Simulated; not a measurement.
Working through vertical energies of changing the electron count of CH7BGeO, SMILES BC[O][GeH3]

Program: an electronic-structure code, Python API.

Interactive session:
```pycon
>>> import dft
>>> def energy_of(molecule, charge=0, unpaired=0):
...     calc = (
...         molecule.calculation()
...         .basis(gaussian="def2-SVP")
...         .functional("PBE")
...     )
...     if charge:
...         calc = calc.charge(charge)
...     if unpaired:
...         calc = calc.spin("collinear", total=unpaired)
...     return calc.run(threads=1, backend="cpu").report["free_energy_ev"]
...
>>> GEOMETRY = """
... B    -1.04260    1.79850   -0.30600
... C    -0.04570    0.70730    0.04400
... O    -0.62110   -0.53570   -0.31070
... Ge    0.70100   -1.78850    0.11690
... H    -1.44800    1.97420   -1.45260
... H    -1.51280    2.57130    0.52420
... H     0.18950    0.77220    1.14120
... H     0.92510    0.92900   -0.54120
... H     0.93550   -1.73520    1.68220
... H     1.93430   -1.55480   -0.65690
... H     0.05020   -3.19520   -0.22070
... """
>>> ch7bgeo = dft.Crystal.molecule()
>>> for line in GEOMETRY.strip().splitlines():
...     symbol, *xyz = line.split()
...     ch7bgeo = ch7bgeo.atom(symbol, [float(v) for v in xyz])
...
>>> # delta-SCF style differences, no relaxation
>>> parent = energy_of(ch7bgeo, 0, 0)
>>> cation = energy_of(ch7bgeo, 1, 1)
>>> print(f"E(N)   = {parent:.5f} eV")
E(N)   = -60367.29349 eV
>>> print(f"E(N-1) = {cation:.5f} eV  (1 unpaired)")
E(N-1) = -60357.77347 eV  (1 unpaired)
>>> print(f"vertical ionisation energy {cation - parent:.3f} eV")
vertical ionisation energy 9.520 eV
```

At this unrelaxed geometry removing an electron costs 9.52 eV.

Caveats:
- Total energies depend on the basis set; only differences at equal settings carry meaning.
- The geometry is a force-field or estimated start, not a minimum of this method, and the basis set is short of its limit. All parts are taken at fixed geometry, without zero-point energy. At an unrelaxed start these energies can be a whole eV from those at the minimum, and a small affinity can change sign.
- Timing: 12 s on 1 thread of Arm Neoverse V2, on a shared host, peak memory 0.26 GiB.
